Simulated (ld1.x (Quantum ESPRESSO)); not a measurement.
**A PAW potential for samarium, from input to tests**

Aim: build the potential from the settings below, then test how well it stands in for the atom: other configurations, scattering, ghost states and the plane-wave cutoff that it needs.

Method: ld1.x (Quantum ESPRESSO) 7.5, PBE, scalar-relativistic.

**1. Starting point**

The settings as typed:

* element: samarium (Sm, Z = 62)
* type: PAW
* frozen core: [Kr] 4d10
* valence charge: 16
* reference configuration: 4f6 5s2 5p6 5d0 6s2 6p0
* partial waves: 5s (bound): rcut 2.20, rcutus 2.90 bohr; 6s (bound): rcut 2.20, rcutus 2.90 bohr; 5p (bound): rcut 2.20, rcutus 2.75 bohr; 6p (bound, empty): rcut 2.20, rcutus 2.75 bohr; 5d (bound, empty): rcut 3.00, rcutus 4.10 bohr; 5d channel at 1.7 Ry: rcut 3.00, rcutus 4.10 bohr; 4f (bound): rcut 1.26, rcutus 1.34 bohr; 4f channel at 1.45 Ry: rcut 1.26, rcutus 1.34 bohr
* local potential: all-electron potential smoothed inside 3.40 bohr (lloc = -1)
* core correction: Bessel-smoothed model core inside 1.05 bohr
* augmentation charge: PSQ, radius 1.15 bohr

The outer shells as boxes (Hund's rule for the drawing; the calculation is spin-unpolarised):

```
[Kr] core
4d [↑↓][↑↓][↑↓][↑↓][↑↓]
4f [↑ ][↑ ][↑ ][↑ ][↑ ][↑ ][  ]
5s [↑↓]
5p [↑↓][↑↓][↑↓]
5d [  ][  ][  ][  ][  ]
6s [↑↓]
6p [  ][  ][  ]
```

**2. The generation run**

The input, Sm.in:

```
 &input
   title='Sm', zed=62., rel=1, dft='PBE', iswitch=3,
   config='[Xe] 4f6 5d0 6s2 6p0',
   nld=4, rlderiv=4.45, eminld=-5.0, emaxld=5.0, deld=0.02
 /
 &inputp
   pseudotype=3, lpaw=.true., tm=.true., lloc=-1, rcloc=3.40,
   nlcc=.true., new_core_ps=.true., rcore=1.05,
   which_augfun='PSQ', rmatch_augfun=1.15,
   file_pseudopw='Sm.UPF', file_wfcaegen='ae.wfc', file_wfcncgen='nc.wfc', file_beta='beta', file_chi='chi', file_wfcusgen='us.wfc'
 /
8
5S  1  0   2.00   0.00  2.20  2.90  0.0
6S  2  0   2.00   0.00  2.20  2.90  0.0
5P  2  1   6.00   0.00  2.20  2.75  0.0
6P  3  1   0.00   0.00  2.20  2.75  0.0
5D  3  2   0.00   0.00  3.00  4.10  0.0
5D  3  2   0.00   1.70  3.00  4.10  0.0
4F  4  3   6.00   0.00  1.26  1.34  0.0
4F  4  3   0.00   1.45  1.26  1.34  0.0
 &test
   configts(1)='4f6 5s2 5p6 5d0 6s2 6p0'
 /
```

Run with:

```sh
$ ld1.x < Sm.in > Sm.out
```

The output, Sm.out (without the banner and most projector matrices):

```text
     Program LD1 v.7.5
     --------------------------- All-electron run ----------------------------

     Sm
     scalar relativistic calculation

     atomic number is 62.00
     dft =PBE   lsd =0 sic =0 latt =0  beta=0.20 tr2=1.0E-14
     Exchange-correlation= PBE
                           (   1   4   3   4   0   0   0)
     mesh =1259 r(mesh) =  99.27220 a.u. xmin = -7.00 dx = 0.01250
     1 Ry =  13.60569312 eV, c = 137.03599908

     n l     nl                  e(Ry)          e(Ha)          e(eV)
     1 0     1S 1( 2.00)     -3430.9348     -1715.4674    -46680.2466
     2 0     2S 1( 2.00)      -560.6449      -280.3224     -7627.9623
     2 1     2P 1( 6.00)      -500.0836      -250.0418     -6803.9843
     3 0     3S 1( 2.00)      -122.8350       -61.4175     -1671.2552
     3 1     3P 1( 6.00)      -103.9062       -51.9531     -1413.7157
     4 0     4S 1( 2.00)       -24.4078       -12.2039      -332.0844
     4 1     4P 1( 6.00)       -18.1886        -9.0943      -247.4685
     3 2     3D 1(10.00)       -78.2939       -39.1469     -1065.2424
     5 0     5S 1( 2.00)        -3.1802        -1.5901       -43.2685
     5 1     5P 1( 6.00)        -1.7074        -0.8537       -23.2302
     4 2     4D 1(10.00)        -9.4665        -4.7333      -128.7985
     4 3     4F 1( 6.00)        -0.1815        -0.0908        -2.4700
     5 2     5D 1( 0.00)        -0.1236        -0.0618        -1.6818
     6 0     6S 1( 2.00)        -0.2633        -0.1316        -3.5822
     6 1     6P 1( 0.00)        -0.0888        -0.0444        -1.2080

     final scf error:  7.6E-15 reached in  28 iterations

     Etot =  -20854.432852 Ry,  -10427.216426 Ha, -283739.013644 eV

     Ekin =   22293.799342 Ry,   11146.899671 Ha,  303322.592399 eV
     Encl =  -50769.955657 Ry,  -25384.977828 Ha, -690760.436536 eV
     Eh   =    8092.225354 Ry,    4046.112677 Ha,  110100.334843 eV
     Exc  =    -470.501892 Ry,    -235.250946 Ha,   -6401.504350 eV

     normalization and overlap integrals

     s(1S/1S) =  1.000000  <r> =   0.0227  <r2> =    0.0007  r(max) =   0.0144
     s(2S/2S) =  1.000000  <r> =   0.0970  <r2> =    0.0111  r(max) =   0.0819
     s(2P/2P) =  1.000000  <r> =   0.0855  <r2> =    0.0089  r(max) =   0.0662
     s(3S/3S) =  1.000000  <r> =   0.2549  <r2> =    0.0742  r(max) =   0.2341
     s(3P/3P) =  1.000000  <r> =   0.2533  <r2> =    0.0743  r(max) =   0.2283
     s(4S/4S) =  1.000000  <r> =   0.5791  <r2> =    0.3785  r(max) =   0.5408
     s(4P/4P) =  1.000000  <r> =   0.6132  <r2> =    0.4276  r(max) =   0.5615
     s(3D/3D) =  1.000000  <r> =   0.2310  <r2> =    0.0627  r(max) =   0.1869
     s(5S/5S) =  1.000000  <r> =   1.4099  <r2> =    2.2375  r(max) =   1.2654
     s(5P/5P) =  1.000000  <r> =   1.6611  <r2> =    3.1415  r(max) =   1.4339
     s(4D/4D) =  1.000000  <r> =   0.6707  <r2> =    0.5221  r(max) =   0.5903
     s(4F/4F) =  1.000000  <r> =   1.0194  <r2> =    1.4728  r(max) =   0.6129
     s(5D/5D) =  1.000000  <r> =   3.3473  <r2> =   14.1568  r(max) =   2.1660
     s(6S/6S) =  1.000000  <r> =   4.3206  <r2> =   21.2266  r(max) =   3.6615
     s(6P/6P) =  1.000000  <r> =   6.0658  <r2> =   42.3694  r(max) =   4.9425

     ------------------------ End of All-electron run ------------------------

     --------------------- Generating PAW atomic setup --------------------

      Generating local potential from pseudized AE potential:
      Matching radius rcloc =   3.4000

      Local pseudo, rcloc= 3.397 Estimated cut-off energy=     2.06 Ry

      Computing core charge for nlcc:

       r > 1.06 : true rho core
      Core charge pseudized with two Bessel functions
      Integrated core pseudo-charge :  18.40
      Wfc-us  5S rcutus= 2.924  Estimated cut-off energy=     6.86 Ry
      Wfc-us  6S rcutus= 2.924  Estimated cut-off energy=    13.95 Ry
      Wfc-us  5P rcutus= 2.781  Estimated cut-off energy=    11.14 Ry
      Wfc-us  6P rcutus= 2.781  Estimated cut-off energy=    20.75 Ry
      Wfc-us  5D rcutus= 4.149  Estimated cut-off energy=     6.70 Ry
      Wfc-us  5D rcutus= 4.149  Estimated cut-off energy=     7.61 Ry
      Wfc-us  4F rcutus= 1.347  Estimated cut-off energy=    86.97 Ry
      Wfc-us  4F rcutus= 1.347  Estimated cut-off energy=   124.63 Ry

     Required augmentation: PSQ   radius:    1.150000

     Q pseudized with Bessel functions
     Expected ecutrho=     453.7249 due to l1=  3   l2=  3

     Estimated PAW energy = -603.836886 Ryd

     The PAW screened D coefficients
    -2.13093     0.32021     0.00000     0.00000     0.00000     0.00000
     0.00000     0.00000
     0.32021    -0.11369     0.00000     0.00000     0.00000     0.00000
     0.00000     0.00000
     0.00000     0.00000    -1.58874    -0.30050     0.00000     0.00000
     0.00000     0.00000
     0.00000     0.00000    -0.30050    -0.35150     0.00000     0.00000
     0.00000     0.00000
     0.00000     0.00000     0.00000     0.00000    -0.18917     0.05577
     0.00000     0.00000
     0.00000     0.00000     0.00000     0.00000     0.05577     0.23669
     0.00000     0.00000
     0.00000     0.00000     0.00000     0.00000     0.00000     0.00000
    -5.66186    -2.70113
     0.00000     0.00000     0.00000     0.00000     0.00000     0.00000
    -2.70113    -2.10088

     The PAW descreened D coefficients (US)
    -2.43044    -0.80441     0.00000     0.00000     0.00000     0.00000
     0.00000     0.00000
    -0.80441    -1.63396     0.00000     0.00000     0.00000     0.00000
     0.00000     0.00000
     0.00000     0.00000    -0.35498    -0.62691     0.00000     0.00000
     0.00000     0.00000
     0.00000     0.00000    -0.62691    -0.70131     0.00000     0.00000
     0.00000     0.00000
     0.00000     0.00000     0.00000     0.00000     0.54598     0.66264
     0.00000     0.00000
     0.00000     0.00000     0.00000     0.00000     0.66264     0.62578
     0.00000     0.00000
     0.00000     0.00000     0.00000     0.00000     0.00000     0.00000
    -3.87960    -1.56344
     0.00000     0.00000     0.00000     0.00000     0.00000     0.00000
    -1.56344    -1.31322

     ------------------- End of pseudopotential generation -------------------

     [... the all-electron block is printed once more ...]


     Computing logarithmic derivative in   4.44436
     Computing logarithmic derivative in   4.44436
     Computing the partial wave expansion
     R is outside the sphere for l=    0 j= 0.00
     R is outside the sphere for l=    0 j= 0.00
     R is outside the sphere for l=    1 j= 0.00
     R is outside the sphere for l=    1 j= 0.00
     R is outside the sphere for l=    2 j= 0.00
     R is outside the sphere for l=    2 j= 0.00
     R is outside the sphere for l=    3 j= 0.00
     R is outside the sphere for l=    3 j= 0.00

     ---------------------- Testing the pseudopotential ----------------------

     Sm
     scalar relativistic calculation

     atomic number is 62.00   valence charge is 16.00
     dft = SLA  PW   PBX  PBC   lsd =0 sic =0 latt =0  beta=0.20 tr2=1.0E-14
     mesh =1259 r(mesh) =  99.27220 xmin = -7.00 dx = 0.01250

     n l     nl             e AE (Ry)        e PS (Ry)    De AE-PS (Ry)
     4 3     4F   1( 6.00)       -0.18154       -0.18163        0.00008
     1 0     5S   1( 2.00)       -3.18018       -3.18025        0.00007
     2 1     5P   1( 6.00)       -1.70739       -1.70745        0.00006
     3 2     5D   1( 0.00)       -0.12361       -0.12365        0.00004
     2 0     6S   1( 2.00)       -0.26329       -0.26331        0.00003
     3 1     6P   1( 0.00)       -0.08879       -0.08881        0.00002

     eps = 1.4E-15  iter =  8

     Etot =  -20854.432852 Ry,  -10427.216426 Ha, -283739.013644 eV
     Etotps =  -603.836894 Ry,    -301.918447 Ha,   -8215.619474 eV

     Ekin =     315.304748 Ry,     157.652374 Ha,    4289.939643 eV
     Encl =    -597.404048 Ry,    -298.702024 Ha,   -8128.096149 eV
     Ehrt =     148.764172 Ry,      74.382086 Ha,    2024.039670 eV
     Ecxc =    -470.501766 Ry,    -235.250883 Ha,   -6401.502638 eV
     (Ecc =     -52.796879 Ry,     -26.398440 Ha,    -718.338136 eV)

     ---------------------- End of pseudopotential test ----------------------
```

Wall time 4.5 s (1 thread of Intel Xeon Platinum 8259CL at 2.50GHz, shared host). (Generation and the later configuration tests together.)

All-electron and pseudo partial waves u(r) = r·R(r), from the program's wave files:

```csv
r (bohr),4f AE,4f PS
0.205,0.3336,0.0092
0.410,0.8598,0.1148
0.615,1.0041,0.3827
0.820,0.9311,0.6660
1.025,0.8000,0.7581
1.230,0.6705,0.6706
1.435,0.5576,0.5576
1.640,0.4632,0.4632
1.845,0.3856,0.3856
2.050,0.3223,0.3223
2.255,0.2708,0.2708
2.460,0.2289,0.2289
2.665,0.1947,0.1947
2.870,0.1667,0.1667
3.075,0.1436,0.1436
3.280,0.1245,0.1245
3.485,0.1086,0.1086
3.690,0.0952,0.0952
3.895,0.0838,0.0838
4.100,0.0740,0.0740
4.305,0.0655,0.0655
4.510,0.0581,0.0581
4.715,0.0517,0.0517
4.920,0.0460,0.0460
5.125,0.0410,0.0410
5.330,0.0366,0.0366
```

**3. Testing the new file in other configurations**

The input, Sm.test.in:

```
 &input
   title='Sm', zed=62., rel=1, dft='PBE', iswitch=2,
   config='[Xe] 4f6 5d0 6s2 6p0'
 /
 &test
   file_pseudo='Sm.UPF', nconf=8,
   configts(1)='4f6 5s2 5p6 5d0 6s2 6p0',
   configts(2)='4f6 5s2 5p6 5d0 6s1 6p0',
   configts(3)='4f6 5s2 5p6 5d0 6s0 6p0',
   configts(4)='4f5 5s2 5p6 5d0 6s0 6p0',
   configts(5)='4f6 5s2 5p6 5d0 6s0 6p1',
   configts(6)='4f5 5s2 5p6 5d1 6s2 6p0',
   configts(7)='4f6 5s2 5p6 5d0 6s1.5 6p0',
   configts(8)='4f5 5s2 5p6 5d0 6s2 6p0'
 /
```

Run with:

```sh
$ ld1.x < Sm.test.in > Sm.test.out
```

Sm.test.out, the pseudopotential blocks:

```text
     ---------------------- Testing the pseudopotential ----------------------

     Sm
     scalar relativistic calculation

     atomic number is 62.00   valence charge is 16.00
     dft =SLA  PW   PBX  PBC   lsd =0 sic =0 latt =0  beta=0.20 tr2=1.0E-14
     mesh =1259 r(mesh) =  99.27220 xmin = -7.00 dx = 0.01250

     n l     nl             e AE (Ry)        e PS (Ry)    De AE-PS (Ry)
     4 3     4F   1( 6.00)       -0.18154       -0.18163        0.00008
     1 0     5S   1( 2.00)       -3.18018       -3.18025        0.00007
     2 1     5P   1( 6.00)       -1.70739       -1.70745        0.00006
     3 2     5D   1( 0.00)       -0.12361       -0.12365        0.00004
     2 0     6S   1( 2.00)       -0.26329       -0.26331        0.00003
     3 1     6P   1( 0.00)       -0.08879       -0.08881        0.00002

     eps = 9.9E-16  iter =  8

     Etot =  -20854.432852 Ry,  -10427.216426 Ha, -283739.013644 eV
     Etotps =  -603.836894 Ry,    -301.918447 Ha,   -8215.619478 eV

     Ekin =     315.304748 Ry,     157.652374 Ha,    4289.939639 eV
     Encl =    -597.404048 Ry,    -298.702024 Ha,   -8128.096150 eV
     Ehrt =     148.764172 Ry,      74.382086 Ha,    2024.039671 eV
     Ecxc =    -470.501766 Ry,    -235.250883 Ha,   -6401.502638 eV
     (Ecc =     -52.796879 Ry,     -26.398440 Ha,    -718.338136 eV)

     ---------------------- End of pseudopotential test ----------------------
```

7 tests gave no usable energy difference (4f6 5s2 5p6 5d0 6s1 6p0; 4f6 5s2 5p6 5d0 6s0 6p0; 4f5 5s2 5p6 5d0 6s0 6p0; 4f6 5s2 5p6 5d0 6s0 6p1; others); the test run stopped with "negative rho".

**4. Logarithmic derivatives**

Taken from the files of the generation run. The phase is arctan(r·u′/u) with u = r·R, unwrapped, with energies in Ry. A pole is an energy at which the radial function vanishes at the test radius. The pseudo phase is shifted by a multiple of π to meet the all-electron one at the reference energy. Levels narrower than the energy grid can be missing from the poles. The last column is the largest difference on the grid between −1 and +1 Ry.

| channel | radius (bohr) | reference (Ry) | poles AE | poles PS | window around the reference with phases within 0.05 rad (Ry) | largest difference near zero (rad) |
| --- | --- | --- | --- | --- | --- | --- |
| s | 4.44 | -0.26 | -3.17, 0.30, 3.25 | -3.17, 0.29, 2.80 | below 1.2 | 0.019 |
| p | 4.44 | -0.09 | -1.71, 0.89, 4.06 | -1.71, 0.89, 3.85 | below 2.0 | 0.001 |
| d | 4.44 | -0.12 | 0.05, 2.07 | 0.05, 2.07 | the whole range | 0.024 |
| f | 4.44 | -0.18 | -0.17, 1.53, 3.96 | -0.17, 1.53, 4.11 | below 2.4 | 0.005 |

Phases (rad) along the scan:

```csv
E (Ry),d AE,d PS,p AE,p PS
-5.00,1.469,1.469,1.467,1.467
-4.48,1.464,1.463,1.461,1.461
-3.96,1.457,1.456,1.453,1.453
-3.44,1.448,1.448,1.443,1.443
-2.92,1.437,1.437,1.431,1.431
-2.40,1.423,1.423,1.414,1.414
-1.88,1.403,1.402,1.381,1.381
-1.36,1.371,1.370,-1.779,-1.779
-0.84,1.306,1.305,-1.860,-1.860
-0.32,0.968,0.966,-2.134,-2.134
0.20,-1.719,-1.722,-4.172,-4.172
0.72,-2.368,-2.392,-4.660,-4.660
1.24,-4.399,-4.401,-4.797,-4.798
1.76,-4.650,-4.650,-4.963,-4.974
2.28,-4.747,-4.748,-6.204,-6.485
2.80,-4.843,-4.846,-7.618,-7.652
3.32,-5.115,-5.130,-7.771,-7.789
3.84,-7.349,-7.321,-7.834,-7.853
4.36,-7.716,-7.700,-7.880,-7.907
4.88,-7.801,-7.785,-7.927,-7.990
```

**5. Plane-wave convergence, by spherical Bessel functions**

This step uses the generator's waves and projectors in a separate script. Basis: spherical Bessel functions vanishing at 20 bohr, q² up to the cutoff; potential fixed at the reference.

All-electron valence levels (Ry): 5s -3.1802, 6s -0.2633, 5p -1.7074, 6p -0.0888, 5d -0.1236, 4f -0.1815. The lowest levels of each channel (Ry) by cutoff; the last column sums, over occupied levels, occupation times the distance from the level at 400 Ry. A positive value at high cutoff is not a bound level.

```csv
cutoff (Ry),s #1,s #2,p #1,p #2,d #1,f #1,Σ f·Δε (mRy)
8,-3.1799,-0.2468,-1.7022,-0.0727,-0.1235,0.0911,1701.1
15,-3.1801,-0.2630,-1.7072,-0.0877,-0.1236,0.0910,1637.6
21,-3.1802,-0.2633,-1.7074,-0.0886,-0.1236,0.0910,1635.8
35,-3.1802,-0.2633,-1.7074,-0.0887,-0.1236,0.0907,1633.8
45,-3.1802,-0.2633,-1.7074,-0.0887,-0.1236,-0.0021,1077.2
60,-3.1802,-0.2633,-1.7074,-0.0887,-0.1236,-0.1550,159.5
80,-3.1802,-0.2633,-1.7074,-0.0887,-0.1236,-0.1800,9.4
110,-3.1802,-0.2633,-1.7074,-0.0887,-0.1236,-0.1812,2.6
140,-3.1802,-0.2633,-1.7074,-0.0887,-0.1236,-0.1814,1.0
160,-3.1802,-0.2633,-1.7074,-0.0887,-0.1236,-0.1815,0.5
200,-3.1802,-0.2633,-1.7074,-0.0887,-0.1236,-0.1815,0.2
400,-3.1802,-0.2633,-1.7074,-0.0887,-0.1236,-0.1816,0.0
```

The sum stays within 10 mRy from 80 Ry and within 1 mRy from 160 Ry. The sum leaves out empty levels, which can need more. Ghost test: no level below the all-electron spectrum of its channel (s, p, d, f tested).

**6. Results**

```
                                                quantity                        value
               cutoffs for 10 and 1 mRy, occupied levels             80 Ry and 160 Ry
                                            bound ghosts                   none found
                                     configuration tests  no usable energy difference
largest phase difference near zero energy, channels read                    0.024 rad
         lowest eigenvalue of the overlap (Bessel basis)                    0.090 (p)
               density cutoff estimated by the generator                       454 Ry
```

In words: The test run broke off, so later configurations gave nothing; no test gave an energy difference. By its cutoff, 80 Ry for the looser tolerance, it is hard. The slowest occupied level is 4f: taken alone it needs 100 Ry to come within 1 mRy, against 12 Ry for 6s. The Bessel-basis test finds no level below the valence levels. Near zero energy the phases of the channels with partial waves agree within 0.024 rad.
